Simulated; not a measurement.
# IrO: magnetic order and moments, part 3 of 4

This session on IrO sets out to relax the cell, then find which magnetic order is lowest.

DFT r2SCAN, scalar-relativistic, plane waves, PAW. The steps go on from the part before.

## 6. Magnetic start: antiferromagnetic, doubled cell, propagation vector (0, 0, 1/2)

Input file input.yaml:

```yaml
crystal:
  lattice:
    - [3.1979942522, 0.0, 0.0]
    - [-1.5989971261, 2.7695442635, 0.0]
    - [0.0, 0.0, 10.5762489305]
  atoms:
    - { symbol: Ir, position: [0.0, 0.0, 1.0], spin: 1.0 }
    - { symbol: Ir, position: [0.0, 0.0, 0.25], spin: 1.0 }
    - { symbol: O, position: [0.3333333333, 0.6666666667, 0.125] }
    - { symbol: O, position: [0.6666666667, 0.3333333333, 0.375] }
    - { symbol: Ir, position: [0.0, 0.0, 0.5], spin: -1.0 }
    - { symbol: Ir, position: [0.0, 0.0, 0.75], spin: -1.0 }
    - { symbol: O, position: [0.3333333333, 0.6666666667, 0.625] }
    - { symbol: O, position: [0.6666666667, 0.3333333333, 0.875] }
basis:
  ecutwfc: 500
kpoints:
  mp_grid: { grid: [18, 18, 4] }
hamiltonian:
  xc: r2scan
scf:
  occupations: { method: gaussian, width: 0.1 }
output:
  forces: true
  stress: true
  eigenvalues: true
  populations: true
  write_density: true
  write_potential: true
  elf: true
  volumetric_format: npy
magnetization:
  spin_polarized: true
```

Run with:

```sh
$ dft run input.yaml --threads 1 --pin off --max-ram 2560MiB --backend cpu --events-out ev --progress --plain --runs-dir out
```

What it wrote:

```text
Warning: RAYON_NUM_THREADS=1 ignored (pool sized by the plan → 1); use --threads N
Engine: dft, x86_64-unknown-linux-gnu
Pseudopotentials: kind: paw
Pseudopotential: Ir, paw, valence charge 17, recommended cutoff 500 eV (meta_gga), Ir.paw
Pseudopotential: O, paw, valence charge 6, recommended cutoff 500 eV (meta_gga), O.paw
Functional definition: r2SCAN
  parameter k0 = 0.174
  parameter k1 = 0.065
  parameter a1 = 4.9479
  exchange = r2scan_x(k0 = k0, k1 = k1, a1 = a1)
  correlation = r2scan_c
Crystal: 8 atoms, lattice volume = 93.674 Å³
Basis set: ecut = 500 eV, 2373 PW (Γ), exchange–correlation on 96×96×320 points (64 copies of the dense FFT grid, shifted against one another)
Bands: 58, of which v1, the nominal top of the filled ones, is band 46 counted from 1 (45 counted from 0)
Symmetry: 12 space group operations
Space group: P-6m2 (ITA 187), of the structure as read, at distance tolerance 4.5e-5 Å
Magnetic group: BNS 187.214 (UNI 1444), of the structure as read, at distance tolerance 4.5e-5 Å
k-points: 111 of 1296 (time reversal used)
Non-local potential: Ir, projectors of the file, l = 0: 3, l = 1: 2, l = 2: 2, l = 3: 1
Non-local potential: O, projectors of the file, l = 0: 2, l = 1: 2, l = 2: 1
PAW form: soft (Blöchl's): semilocal exchange-correlation on the pseudo side does not see the compensation charge
PAW frozen core: Ir, regenerated for the run's functional (the file was generated under x = pbe(κ = 0.804, μ = 0.2195149727645171), c = pbe(β = 0.06672455060314922))
PAW frozen core: O, regenerated for the run's functional (the file was generated under x = pbe(κ = 0.804, μ = 0.2195149727645171), c = pbe(β = 0.06672455060314922))
PAW one-centre angular grid: Ir, 590 points (default); XC on 160 Gauss nodes
PAW one-centre angular grid: O, 302 points (default); XC on 160 Gauss nodes
Initial density: superposition of atomic densities (chi_scale 0.1, normalization cell, long waves kept (reshape's long-wave potential 0.00 eV rms))
Starting moments: Σ|m| = 4 μB on 4 of 8 sites
Starting magnetic order: antiferromagnet; a translation exchanges its spin sublattices: spin-degenerate at every k-point
Initial wavefunctions: pseudopotential atomic-orbital guess
Functional: x = r2scan, c = r2scan; τ floored in thin density (d = 2e-4 eV/Å³)
SCF iter   1: F=—  HF=-50049.551617 eV  |F-HF|=—  |Δ(HF+E_count)|=         —  Δρ=6.30e-2 (↑6.30e-2 ↓6.30e-2)  dr2=1.29e1  dr2_τ=2.77e-1  dr2_m=7.99e-2  M=0.000 μB ∫|m|=3.051 μB  β_m=0.30  ethr=3.10e-3  ⟨swp⟩=5.6  Hψ=21426  notcnv=0  defer=27
Mixer restart at iter 1: flushing history
preconditioner: auto → Kerker (q_TF=auto, 2.720 Å⁻¹)  [metal: Δε(μ)=0.003 eV  Ē_g=9.775 eV  σ=0.100 eV  W_gap=0.01  n_scr=38 (ndim 8)  ℏωp=29.7 eV  f_vac=0.000  D(μ)=8.09/eV (n_scr^D=84)]
spin=Collinear: Kerker preconditioning applied to the charge; magnetization (m = ρ↑ − ρ↓) channel mixes plain (no charge-response kernel on spin).
SCF iter   2: F=—  HF=-50050.825122 eV  |F-HF|=—  |Δ(HF+E_count)|=    1.27e0  Δρ=3.71e-2 (↑3.71e-2 ↓3.71e-2)  dr2=3.53e0  dr2_τ=4.86e-2  dr2_m=7.22e-2  M=0.000 μB ∫|m|=3.106 μB  β_m=0.30  ethr=3.10e-3  ⟨swp⟩=3.0  Hψ=11034  notcnv=0  defer=430  κ⁻¹=1.0e0(r=1)
SCF iter   3: F=—  HF=-50052.040926 eV  |F-HF|=—  |Δ(HF+E_count)|=    1.22e0  Δρ=1.97e-2 (↑1.97e-2 ↓1.97e-2)  dr2=6.23e-1  dr2_τ=8.00e-3  dr2_m=3.89e-2  M=0.000 μB ∫|m|=3.124 μB  β_m=0.30  ethr=3.10e-3  ⟨swp⟩=2.1  Hψ=9260  notcnv=0  defer=426  κ⁻¹=5.2e-2(r=2)
SCF iter   4: F=—  HF=-50052.348180 eV  |F-HF|=—  |Δ(HF+E_count)|=   3.07e-1  Δρ=1.13e-2 (↑1.13e-2 ↓1.13e-2)  dr2=1.97e-1  dr2_τ=2.33e-3  dr2_m=1.65e-2  M=0.000 μB ∫|m|=3.131 μB  β_m=0.30  ethr=6.77e-4  ⟨swp⟩=2.2  Hψ=8856  notcnv=0  defer=416  κ⁻¹=9.9e-3(r=3)
SCF iter   5: F=—  HF=-50052.402409 eV  |F-HF|=—  |Δ(HF+E_count)|=         —  Δρ=3.75e-3 (↑3.75e-3 ↓3.75e-3)  dr2=1.77e-2  dr2_τ=7.07e-4  dr2_m=4.74e-3  M=0.000 μB ∫|m|=3.211 μB  β_m=0.30  ethr=2.14e-4  ⟨swp⟩=2.0  Hψ=10855  notcnv=0  defer=416  κ⁻¹=9.9e-3(r=3)
SCF iter   6: F=—  HF=-50052.412721 eV  |F-HF|=—  |Δ(HF+E_count)|=   1.03e-2  Δρ=3.11e-3 (↑3.11e-3 ↓3.11e-3)  dr2=1.06e-2  dr2_τ=3.53e-4  dr2_m=3.92e-3  M=0.000 μB ∫|m|=3.246 μB  β_m=0.30  ethr=1.92e-5  ⟨swp⟩=1.0  Hψ=6438  notcnv=0  defer=416  κ⁻¹=1.9e-4(r=4)
SCF iter   7: F=—  HF=-50052.431594 eV  |F-HF|=—  |Δ(HF+E_count)|=   1.89e-2  Δρ=1.47e-3 (↑1.47e-3 ↓1.47e-3)  dr2=7.10e-4  dr2_τ=3.86e-5  dr2_m=1.51e-3  M=0.000 μB ∫|m|=3.376 μB  β_m=0.30  ethr=1.15e-5  ⟨swp⟩=2.0  Hψ=11549  notcnv=0  defer=416  κ⁻¹=9.1e-6(r=5)
SCF iter   8: F=—  HF=-50052.432592 eV  |F-HF|=—  |Δ(HF+E_count)|=   9.98e-4  Δρ=1.02e-3 (↑1.02e-3 ↓1.02e-3)  dr2=3.32e-4  dr2_τ=2.42e-5  dr2_m=7.26e-4  M=0.000 μB ∫|m|=3.422 μB  β_m=0.30  ethr=7.72e-7  ⟨swp⟩=2.0  Hψ=11409  notcnv=0  defer=416  κ⁻¹=5.3e-6(r=6)
SCF iter   9: F=—  HF=-50052.433753 eV  |F-HF|=—  |Δ(HF+E_count)|=   1.16e-3  Δρ=3.11e-4 (↑3.11e-4 ↓3.11e-4)  dr2=5.63e-5  dr2_τ=3.05e-6  dr2_m=6.82e-5  M=0.000 μB ∫|m|=3.487 μB  β_m=0.30  ethr=3.61e-7  ⟨swp⟩=2.0  Hψ=11656  notcnv=0  defer=416  κ⁻¹=2.3e-6(r=7)
SCF iter  10: F=—  HF=-50052.433834 eV  |F-HF|=—  |Δ(HF+E_count)|=   8.14e-5  Δρ=1.78e-4 (↑1.78e-4 ↓1.78e-4)  dr2=2.61e-5  dr2_τ=1.48e-6  dr2_m=1.42e-5  M=0.000 μB ∫|m|=3.503 μB  β_m=0.30  ethr=6.11e-8  ⟨swp⟩=2.0  Hψ=11634  notcnv=0  defer=416  κ⁻¹=7.3e-7(r=8)
SCF iter  11: F=—  HF=-50052.433834 eV  |F-HF|=—  |Δ(HF+E_count)|=   8.65e-7  Δρ=9.81e-5 (↑9.81e-5 ↓9.81e-5)  dr2=5.84e-6  dr2_τ=4.00e-7  dr2_m=5.92e-6  M=0.000 μB ∫|m|=3.509 μB  β_m=0.30  ethr=2.84e-8  ⟨swp⟩=2.0  Hψ=11496  notcnv=0  defer=416  κ⁻¹=1.1e-6(r=8)
SCF iter  12: F=—  HF=-50052.433848 eV  |F-HF|=—  |Δ(HF+E_count)|=   1.41e-5  Δρ=3.35e-5 (↑3.35e-5 ↓3.35e-5)  dr2=1.41e-6  dr2_τ=5.77e-8  dr2_m=2.80e-7  M=0.000 μB ∫|m|=3.519 μB  β_m=0.30  ethr=6.35e-9  ⟨swp⟩=2.0  Hψ=11665  notcnv=0  defer=416  κ⁻¹=1.1e-6(r=8)
SCF iter  13: F=—  HF=-50052.433847 eV  |F-HF|=—  |Δ(HF+E_count)|=   9.62e-7  Δρ=2.29e-5 (↑2.29e-5 ↓2.29e-5)  dr2=6.08e-7  dr2_τ=2.57e-8  dr2_m=1.92e-7  M=0.000 μB ∫|m|=3.519 μB  β_m=0.30  ethr=1.53e-9  ⟨swp⟩=2.0  Hψ=11129  notcnv=0  defer=416  κ⁻¹=1.1e-5(r=8)
SCF iter  14: F=—  HF=-50052.433847 eV  |F-HF|=—  |Δ(HF+E_count)|=   3.17e-7  Δρ=7.06e-6 (↑7.06e-6 ↓7.06e-6)  dr2=3.63e-8  dr2_τ=2.91e-9  dr2_m=1.54e-8  M=0.000 μB ∫|m|=3.521 μB  β_m=0.30  ethr=6.61e-10  ⟨swp⟩=2.0  Hψ=11600  notcnv=0  defer=416  κ⁻¹=2.8e-6(r=8)
SCF iter  15: F=—  HF=-50052.433847 eV  |F-HF|=—  |Δ(HF+E_count)|=   3.56e-7  Δρ=5.88e-6 (↑5.88e-6 ↓5.88e-6)  dr2=3.81e-8  dr2_τ=1.36e-9  dr2_m=7.21e-9  M=0.000 μB ∫|m|=3.521 μB  β_m=0.30  ethr=3.95e-11  ⟨swp⟩=11.0  Hψ=39524  notcnv=0  κ⁻¹=2.5e-6(r=8)
SCF iter  16: F=-50052.433847 eV  HF=-50052.433847 eV  |F-HF|=7.88e-9  |Δ(HF+E_count)|=   9.04e-8  Δρ=2.48e-6 (↑2.48e-6 ↓2.48e-6)  dr2=6.23e-9  dr2_τ=1.93e-10  dr2_m=2.61e-9  M=0.000 μB ∫|m|=3.521 μB  ethr=3.95e-11  ⟨swp⟩=7.0  Hψ=33350  notcnv=0
SCF 1 converged in 16 iterations: F = -50052.433847 eV  dr2 = 6.23e-9
Symmetry: 6 space group operations
k-points: 138 of 1296 (time reversal used)
Initial density: read from a saved state, or passed on in memory by an earlier SCF of this step, an earlier step, the calling program or the single point that the run made first
Starting moments: Σ|m| = 4 μB on 4 of 8 sites; this step starts from the density that it was given
Initial wavefunctions: those read from a saved state, or passed on in memory by an earlier step or the calling program
the translation (0, 0, 0.5) carries every atom to within crystal.symmetry.tolerance of an atom of its element with the starting moment reversed, but both spin channels are solved: the run starts from a saved state that isn't shown to keep it, or this solve from the single point that its walk made first
iter 1 solved again at ethr=6.77e-12 eV; its pass at ethr=1.09e-6 eV (dr2=6.23e-9 eV) is discarded
SCF iter   1: F=—  HF=-50052.433847 eV  |F-HF|=—  |Δ(HF+E_count)|=         —  Δρ=2.48e-6 (↑2.48e-6 ↓2.48e-6)  dr2=6.23e-9  dr2_τ=1.93e-10  dr2_m=2.61e-9  M=0.000 μB ∫|m|=3.521 μB  ethr=6.77e-12  ⟨swp⟩=1.0  Hψ=63860  notcnv=0
preconditioner: auto → Kerker (q_TF=auto, 2.720 Å⁻¹)  [metal: Δε(μ)=0.006 eV  Ē_g=10.148 eV  σ=0.100 eV  W_gap=0.04  n_scr=38 (ndim 8)  ℏωp=29.7 eV  f_vac=0.000  D(μ)=8.33/eV (n_scr^D=96)]
spin=Collinear: Kerker preconditioning applied to the charge; magnetization (m = ρ↑ − ρ↓) channel mixes plain (no charge-response kernel on spin).
SCF iter   2: F=-50052.433847 eV  HF=-50052.433847 eV  |F-HF|=7.79e-9  |Δ(HF+E_count)|=   1.33e-8  Δρ=2.18e-6 (↑2.18e-6 ↓2.18e-6)  dr2=1.09e-8  dr2_τ=4.37e-10  dr2_m=1.96e-9  M=-0.000 μB ∫|m|=3.521 μB  ethr=6.77e-12  ⟨swp⟩=1.0  Hψ=56312  notcnv=0
SCF 2 converged in 2 iterations: F = -50052.433847 eV  dr2 = 1.09e-8
this state was not tested for a lower state beside it, because the mixer in use, unlike msr1, does not test its closes by its own steps (another_mixer; see scf.mixing.algorithm and scf.lower_state_search)
SCF converged after 16 iterations
Magnetization: 0.0000 μB (46.0000 up, 46.0000 down)
Absolute magnetization: 3.5259 μB (∫|ρ↑−ρ↓|, with the PAW one-centre terms)
Spin contamination: 1.3371 ħ² per cell (⟨S²⟩ above its minimum at these occupations)
Per-site moments (μB) at R_I (Å): [(0.669647872539489, 0.9367312829842808), (0.6696478725394892, 0.9367312829842808), (-0.024492933212344976, 0.9367312829842808), (-1.577725224371508e-16, 0.9367312829842808), (-0.6696478725394891, 0.9367312829842808), (-0.6696478725394892, 0.9367312829842808), (0.024492933212344938, 0.9367312829842808), (2.589122971166066e-16, 0.9367312829842808)]
Free energy (F): -50052.433847 eV
Harris-Foulkes:  -50052.433847 eV  (|F-HF|=7.88e-9)
Internal energy: -50052.392195 eV  (E = F + TS)
E sigma→0 (E₀):  -50052.413021 eV
Entropy (-TS):   -0.041652 eV (-5.206 meV/atom)
Fermi energy:    17.963705 eV
--- Per-component energies (eV) ---
  E_band       = -716.463126
  E_kinetic    = 3203.232217
  E_local      = -6440.907004  (includes V_loc(G=0)·N_el)
  E_nonlocal   = 496.291621
  E_hartree    = 2382.895594
  E_xc         = -1307.008282
  E_vxc        = -1740.804806  (∫ρ·V_xc dr)
  E_paw        = -37639.477970  (= ΣΔE_a)
  E_vpaw       = -1107.091214  (= ΣTr[D̂ρ^β])
  E_aug_tail   = 0.003739  (compensation charges beyond the density's cutoff)
  E_vtau       = 107.019456  (kinetic-family band-sum trace: ∫τ·v_τ [+ j·A + Jᵃ·Aᵃ] dr)
  E_ewald      = -10746.026771
  E_core_change = -1.395338  (= ΣΔE_core)
  E_smearing   = -0.041652  (= −TS)
  E_closure    = -0.000000  (closes the sum)
  Σ components = -50052.433847   (vs F -50052.433847, Δ=0.00e0)
--- Forces (eV/Å), atoms counted from 1 ---
  atom   1  Ir    -0.00000000     0.00000000     0.11088389
  atom   2  Ir    -0.00000000     0.00000000    -0.11088389
  atom   3  O      0.00000000    -0.00000000     0.00000000
  atom   4  O     -0.00000000     0.00000000    -0.00000000
  atom   5  Ir    -0.00000000     0.00000000     0.11088389
  atom   6  Ir    -0.00000000     0.00000000    -0.11088389
  atom   7  O      0.00000000    -0.00000000     0.00000000
  atom   8  O      0.00000000     0.00000000     0.00000000
  max |Σ_I F_I| component: 3.35e-17 eV/Å
--- Stress (GPa, compression-positive) ---
        2.052297       0.000000       0.000000
        0.000000       2.052297       0.000000
        0.000000       0.000000       1.440788
  P = ⅓ Tr σ = 1.8485 GPa (18.485 kbar)
--- Band table (eV; the first three rows and the last of 222) ---
  k-point 0 ↑: bands = ["-76.6344", "-76.6163", "-76.0553", "-76.0369", "-33.4400", "-33.1464", "-32.8977", "-32.8977", "-32.8688", "-32.8688", "-32.6350", "-32.3290", "-32.1711", "-32.1711", "-32.1424", "-32.1424", "-4.2166", "-3.7835", "-3.6718", "-3.2018", "8.5787", "10.1219", "10.1771", "10.3533", "10.3533", "11.3685", "11.3685", "11.4028", "11.4028", "12.0756", "13.0097", "13.0828", "13.0828", "14.6633", "14.6633", "15.0347", "15.0529", "15.3561", "15.3561", "15.5650", "15.5650", "15.5891", "15.5891", "16.2799", "17.4484", "17.4484", "18.2336", "18.2336", "18.6426", "18.6426", "18.8929", "19.4412", "19.4577", "19.8563", "19.8563", "22.3379", "25.9676", "28.7719"]
  k-point 1 ↑: bands = ["-76.6344", "-76.6163", "-76.0553", "-76.0369", "-33.4365", "-33.1541", "-32.8977", "-32.8977", "-32.8688", "-32.8688", "-32.6265", "-32.3332", "-32.1711", "-32.1711", "-32.1424", "-32.1424", "-4.1809", "-3.9245", "-3.5256", "-3.2428", "8.6866", "9.5071", "10.4073", "10.4073", "10.8829", "10.9881", "10.9881", "11.8700", "11.8700", "12.0523", "12.8751", "12.8751", "12.8991", "13.9649", "14.7172", "14.7172", "15.2477", "15.2477", "15.5256", "15.5256", "15.8585", "15.8585", "16.2954", "16.6292", "17.3276", "17.3276", "18.0357", "18.0357", "18.4241", "18.5445", "18.9216", "18.9216", "19.7835", "19.7835", "20.4161", "22.0147", "26.2630", "27.7713"]
  k-point 2 ↑: bands = ["-76.6344", "-76.6163", "-76.0553", "-76.0369", "-33.4329", "-33.1619", "-32.8977", "-32.8977", "-32.8688", "-32.8688", "-32.6180", "-32.3375", "-32.1710", "-32.1710", "-32.1424", "-32.1424", "-4.0884", "-4.0681", "-3.3721", "-3.3454", "8.9617", "9.0500", "10.4978", "10.4978", "10.7807", "10.7807", "11.5696", "11.6520", "12.3181", "12.3181", "12.4842", "12.4842", "13.0935", "13.2636", "14.8081", "14.8081", "15.0626", "15.0626", "15.6955", "15.6955", "15.9666", "15.9666", "17.1891", "17.1891", "17.3320", "17.4064", "17.5756", "17.6936", "17.9245", "17.9245", "19.1500", "19.1500", "19.6767", "19.6767", "21.2584", "21.3306", "26.8771", "26.9809"]
  k-point 110 ↓: bands = ["-76.6296", "-76.6117", "-76.0506", "-76.0322", "-33.4103", "-33.1442", "-32.9765", "-32.9749", "-32.9428", "-32.9419", "-32.5978", "-32.3225", "-32.2508", "-32.2497", "-32.2178", "-32.2162", "-3.4145", "-3.3813", "-3.2823", "-3.2820", "9.4705", "9.5435", "9.7915", "9.9454", "9.9517", "9.9677", "10.7047", "10.9070", "10.9132", "10.9659", "11.6389", "11.6771", "14.5791", "14.8155", "15.6352", "15.6813", "15.7642", "15.8593", "16.4131", "16.5604", "16.6039", "16.6280", "17.3215", "17.4741", "17.5138", "17.6895", "17.9278", "18.1640", "19.3153", "19.7323", "19.9927", "20.2164", "23.9930", "24.1266", "24.3825", "24.4582", "26.5193", "26.5676"]
--- Löwdin populations: 8 sites ---
  site symbol       q [e]    m [muB]
     0     Ir     16.1986     0.8280
     1     Ir     16.1986     0.8280
     2      O      6.7029    -0.0279
     3      O      6.7214    -0.0000
     4     Ir     16.1986    -0.8280
     5     Ir     16.1986    -0.8280
     6      O      6.7029     0.0279
     7      O      6.7214    -0.0000
  spilling = 0.003880 (of n_electrons = 92.000000)
```

It took 12 min on 1 thread of Intel Xeon at 2.50GHz (Skylake/Cascade Lake), shared host; peak memory 1.5 GiB.

Site by site:

```
atom  moment in the atom's sphere (μB)  Löwdin electrons
 Ir1                              0.67             16.20
 Ir2                              0.67             16.20
  O3                             -0.02              6.70
  O4                              0.00              6.72
 Ir5                             -0.67             16.20
 Ir6                             -0.67             16.20
  O7                              0.02              6.70
  O8                              0.00              6.72
```

The Löwdin counts miss 0.36 of the 92 electrons, which the atomic orbitals do not span, so they are no charges.

Density in a lattice plane of the grid's cell (edges 3.20 and 10.58 Å, at 0.000 of the third edge), which holds Ir.

Ten even steps from ' ' (0.17 e/Å³) to '@' (8.90 e/Å³):
```
**==          ==
                
                
**==          ==
@@%%::      ::%%
**==          ==
                
                
**==          ==
@@%%::      ::%%
**==          ==
                
                
**==          ==
@@%%::      ::%%
**==          ==
                
                
**==          ==
@@%%::      ::%%
```
Columns run along the first of these edges and rows up along the second, over one cell in 8 and 20 even steps from the bottom left corner. Atoms in the plane (fractional): Ir at (0.00, 0.00), Ir at (0.00, 0.25), Ir at (0.00, 0.50), Ir at (0.00, 0.75).

ELF in the same plane.

Values, 12 rows by 6 columns:
```
0.48 0.28 0.17 0.30 0.17 0.28
0.48 0.27 0.17 0.30 0.16 0.27
0.31 0.67 0.30 0.10 0.30 0.67
0.48 0.28 0.17 0.30 0.17 0.28
0.48 0.27 0.16 0.30 0.17 0.27
0.32 0.67 0.30 0.10 0.30 0.67
0.48 0.27 0.17 0.30 0.16 0.27
0.48 0.28 0.17 0.30 0.17 0.28
0.31 0.67 0.30 0.10 0.30 0.67
0.49 0.27 0.17 0.30 0.17 0.27
0.49 0.28 0.17 0.30 0.17 0.28
0.27 0.67 0.30 0.10 0.30 0.67
```
Columns run along the first of these edges and rows up along the second, over one cell in 6 and 12 even steps from the bottom left corner. Atoms in the plane (fractional): Ir at (0.00, 0.00), Ir at (0.00, 0.25), Ir at (0.00, 0.50), Ir at (0.00, 0.75).

Both are smooth fields of the valence electrons: close to the nuclei they are not physical.

Spin density (up less down) in a lattice plane of the grid's cell (edges 3.20 and 10.58 Å, at 0.000 of the third edge), which holds Ir.

Values in e/Å³, 12 rows by 6 columns:
```
 0.06  0.06  0.00 -0.01  0.00  0.06
-0.06 -0.05  0.00  0.01  0.00 -0.05
-0.25 -0.19 -0.04 -0.01 -0.04 -0.19
-0.03 -0.06 -0.01  0.00 -0.01 -0.06
-0.03 -0.06 -0.01  0.00 -0.01 -0.06
-0.25 -0.19 -0.04 -0.01 -0.04 -0.19
-0.06 -0.05  0.00  0.01  0.00 -0.05
 0.06  0.06  0.00 -0.01  0.00  0.06
 0.25  0.19  0.04  0.01  0.04  0.19
 0.03  0.06  0.01  0.00  0.01  0.06
 0.03  0.06  0.01  0.00  0.01  0.06
 0.25  0.18  0.04  0.01  0.04  0.18
```
Columns run along the first of these edges and rows up along the second, over one cell in 6 and 12 even steps from the bottom left corner. Atoms in the plane (fractional): Ir at (0.00, 0.00), Ir at (0.00, 0.25), Ir at (0.00, 0.50), Ir at (0.00, 0.75).

The highest ELF values outside the cores: 0.82 in the shell around O, 0.6 Å from O.

Result: -6256.5516 eV/atom at zero smearing, pressure 1.85 GPa, largest force 0.111 eV/Å and no gap on the mesh. Site moments in spheres: Ir +0.67 (×2), Ir -0.67 (×2) μB; cell moment 0.00 μB. The log warns that the state wasn't tested for a lower one.

## 7. The magnetic starts in order of energy

All runs keep the base geometry. A propagation vector, in units of the reciprocal vectors, doubles the cell. Energies are extrapolated to zero smearing. The moments by site are integrated in spheres around the atoms, sized by the neighbour distance.

```
                                                          start                    ends  energy above the lowest (meV/atom)             site moments (μB)  gap on the mesh (eV)  pressure (GPa)  CPU time
antiferromagnetic, doubled cell, propagation vector (0, 0, 1/2)       antiferromagnetic                                0.00  Ir +0.67 (×2), Ir -0.67 (×2)                 metal             1.8    12 min
                                                        no spin  non-magnetic (imposed)                                15.6                          none                 metal             0.0   4.4 min
                                large parallel starting moments            non-magnetic                                15.6                none over 0.05                 metal             0.0    15 min
```

These runs hit the time limit and are left out: antiferromagnetic in the cell, signs +-; antiferromagnetic, doubled cell, propagation vector (0, 1/2, 0).

## 8. Relaxation, start: no spin polarisation

Input file input.yaml:

```yaml
crystal:
  lattice:
    - [3.1979942522, 0.0, 0.0]
    - [-1.5989971261, 2.7695442635, 0.0]
    - [0.0, 0.0, 5.2881244653]
  atoms:
    - { symbol: Ir, position: [0.0, 0.0, 0.0] }
    - { symbol: Ir, position: [0.0, 0.0, 0.5] }
    - { symbol: O, position: [0.3333333333, 0.6666666667, 0.25] }
    - { symbol: O, position: [0.6666666667, 0.3333333333, 0.75] }
basis:
  ecutwfc: 500
kpoints:
  mp_grid: { grid: [18, 18, 8] }
hamiltonian:
  xc: r2scan
scf:
  occupations: { method: gaussian, width: 0.1 }
output:
  forces: true
  stress: true
  eigenvalues: true
relax:
  adjacent_minimum: "off"
  f_tol: 0.01
  max_steps: 60
  cell: { stress_tol: 0.05 }
```

Run with:

```sh
$ dft run input.yaml --threads 1 --pin off --max-ram 2560MiB --backend cpu --events-out ev --progress --plain --runs-dir out
```

What it wrote, shortened:

```text
Warning: RAYON_NUM_THREADS=1 ignored (pool sized by the plan → 1); use --threads N
[...]
[... 4 set-up lines as earlier in the session ...]
[...]
Crystal: 4 atoms, lattice volume = 46.837 Å³
[...]
  cell:  # Å, volume = 46.8368 Å³
    - [3.1979942521643085, 0.0, 0.0]
    - [-1.5989971260821543, 2.7695442635309093, 0.0]
    - [0.0, 0.0, 5.2881244653]
  atoms:
    - { symbol: Ir, position: [0.0, 0.0, 0.0] }
    - { symbol: Ir, position: [0.0, 0.0, 0.49999999999999994] }
    - { symbol: O, position: [0.3333333333333333, 0.6666666666666666, 0.24999999999999997] }
    - { symbol: O, position: [0.6666666666666666, 0.3333333333333333, 0.7499999999999999] }
```

It took 86 s on 1 thread of Intel Xeon at 2.50GHz (Skylake/Cascade Lake), shared host; peak memory 0.63 GiB.

Relaxation path:

| step | E - E(step 1) (eV/cell) | largest force component (eV/Å) | pressure (GPa) | volume (Å³) |
| --- | --- | --- | --- | --- |
| 1 | 0.0000 | 0.0000 | 0.00 | 46.84 |
| 2 | 0.0000 | 0.0000 | 0.00 | 46.84 |

Step 1 is the start. Step 2 repeats the geometry before it on a plane-wave basis chosen anew for that cell, so its energy need not be comparable with the rows above.

|  | before | after | change |
| --- | --- | --- | --- |
| a (Å) | 3.198 | 3.198 | 0.0 % |
| b (Å) | 3.198 | 3.198 | 0.0 % |
| c (Å) | 5.288 | 5.288 | 0.0 % |
| volume (Å³/atom) | 11.71 | 11.71 | 0.0 % |
| shortest distance (Å) | 2.271 | 2.271 | 0.0 % |
| space group (0.01 Å) | P6_3/mmc | P6_3/mmc | same |

The run keeps the 24 symmetry operations of the start, so it could not have lowered the symmetry.

Result: -6256.5360 eV/atom at zero smearing, volume 11.71 Å³/atom and no gap on the mesh.

(Continued in part 4 of 4.)
